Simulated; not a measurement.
Program: an electronic-structure code.

Input file:

```yaml
crystal:
  lattice:
    - [-4.044, -4.044, 0.0]
    - [4.044, -4.044, 0.0]
    - [0.0, 0.0, 5.238]
  atoms:
    - { symbol: B, position: [0.41619054, 0.41359138, 0.0083718] }
    - { symbol: Si, position: [-1.898e-05, 0.5033414, 0.26758098] }
    - { symbol: O, position: [0.18984049, 0.51319949, 0.00827383] }
    - { symbol: O, position: [0.01472943, 0.20022863, 0.26089077] }
    - { symbol: O, position: [0.80650298, 0.48591373, 0.00529747] }
    - { symbol: O, position: [-0.01433499, 0.80456844, 0.26050602] }
    - { symbol: Si, position: [0.00307652, 0.50107601, 0.74768446] }
    - { symbol: O, position: [0.20367473, 0.5183433, 0.50600172] }
    - { symbol: O, position: [0.01412041, 0.19726172, 0.76186373] }
    - { symbol: O, position: [0.805203, 0.49887286, 0.50845256] }
    - { symbol: O, position: [-0.01118204, 0.80576468, 0.76222488] }
    - { symbol: Si, position: [0.00398409, 0.00165918, 0.01290334] }
    - { symbol: Si, position: [0.49922085, 0.05198573, 0.26777004] }
    - { symbol: O, position: [0.69864732, 0.02061668, 0.02171891] }
    - { symbol: O, position: [0.57208381, 0.63353337, -0.0109007] }
    - { symbol: O, position: [0.3090001, -0.02832672, 0.02579475] }
    - { symbol: O, position: [0.47473746, 0.33528236, 0.25256227] }
    - { symbol: Si, position: [0.00081111, 0.00168564, 0.51096501] }
    - { symbol: Si, position: [0.50258659, 0.01456807, 0.76355801] }
    - { symbol: O, position: [0.69583203, 0.01750483, 0.50602404] }
    - { symbol: O, position: [0.53282201, 0.70760499, 0.75670776] }
    - { symbol: O, position: [0.30931617, -0.02222729, 0.50776811] }
    - { symbol: O, position: [0.46820515, 0.30074255, 0.77980593] }
total_charge: 1
basis:
  ecutwfc: 420.0
kpoints:
  mp_grid: { grid: [2, 2, 2] }
hamiltonian:
  xc: pbesol
  pseudopotentials: { kind: paw, paw: { folder: soft_1 } }
scf:
  occupations: { method: gaussian, width: 0.05 }
  lower_state_search: "off"
  max_iter: 2
neb:
  images: 7
  f_tol: 0.03
  initial_path: idpp
  max_iterations: 8
  final_atoms:
    - { symbol: B, position: [0.5, 0.5, 0.5] }
    - { symbol: Si, position: [0.0, 0.5, 0.25007617] }
    - { symbol: O, position: [0.19672193, 0.5, 0.0] }
    - { symbol: O, position: [0.0, 0.19631122, 0.25134099] }
    - { symbol: O, position: [0.80327807, 0.5, 0.0] }
    - { symbol: O, position: [0.0, 0.80368878, 0.25134099] }
    - { symbol: Si, position: [0.0, 0.5, 0.74992383] }
    - { symbol: O, position: [0.20006801, 0.5, 0.5] }
    - { symbol: O, position: [0.0, 0.19631122, 0.74865901] }
    - { symbol: O, position: [0.79993199, 0.5, 0.5] }
    - { symbol: O, position: [0.0, 0.80368878, 0.74865901] }
    - { symbol: Si, position: [0.0, 0.0, 0.0] }
    - { symbol: Si, position: [0.5, 0.0, 0.24830909] }
    - { symbol: O, position: [0.69529997, 0.0, 0.0] }
    - { symbol: O, position: [0.5, 0.69183341, 0.28454439] }
    - { symbol: O, position: [0.30470003, 0.0, 0.0] }
    - { symbol: O, position: [0.5, 0.30816659, 0.28454439] }
    - { symbol: Si, position: [0.0, 0.0, 0.5] }
    - { symbol: Si, position: [0.5, 0.0, 0.75169091] }
    - { symbol: O, position: [0.69816776, 0.0, 0.5] }
    - { symbol: O, position: [0.5, 0.69183341, 0.71545561] }
    - { symbol: O, position: [0.30183224, 0.0, 0.5] }
    - { symbol: O, position: [0.5, 0.30816659, 0.71545561] }
  order_check: true
```

Launched with:

```bash
$ dft run input.yaml --threads 1 --pin off --max-ram 3072MiB --backend cpu --events-out ev --progress --plain --runs-dir out
```

Problem. What does the program answer?

Solution. The calculation stopped without meeting its thresholds.

```
[...]
Error: did not converge after 2 iterations: dr2 = 1.04e1 (threshold 1.00e-7), under the density mixer `msr1`, which `scf.mixing.algorithm: auto` chose by the deck's other keys (type `scf.mixing.algorithm: msr1` to keep it); raise `scf.max_iter`, which need not help a stalled SCF, or adjust the mixing (`scf.mixing`) or, under a smearing, its width (`scf.occupations.width`, in either direction: another width is another result); this run sums exchange and correlation on more points than the dense …
```

A run of the calculation behind this (23 atoms in its input, 2 SCF iterations) lasted 4.3 s of wall time on one thread of Arm Neoverse V2, with a peak memory of 0.41 GiB. The host was shared, so the time is rough. The program was a development build.
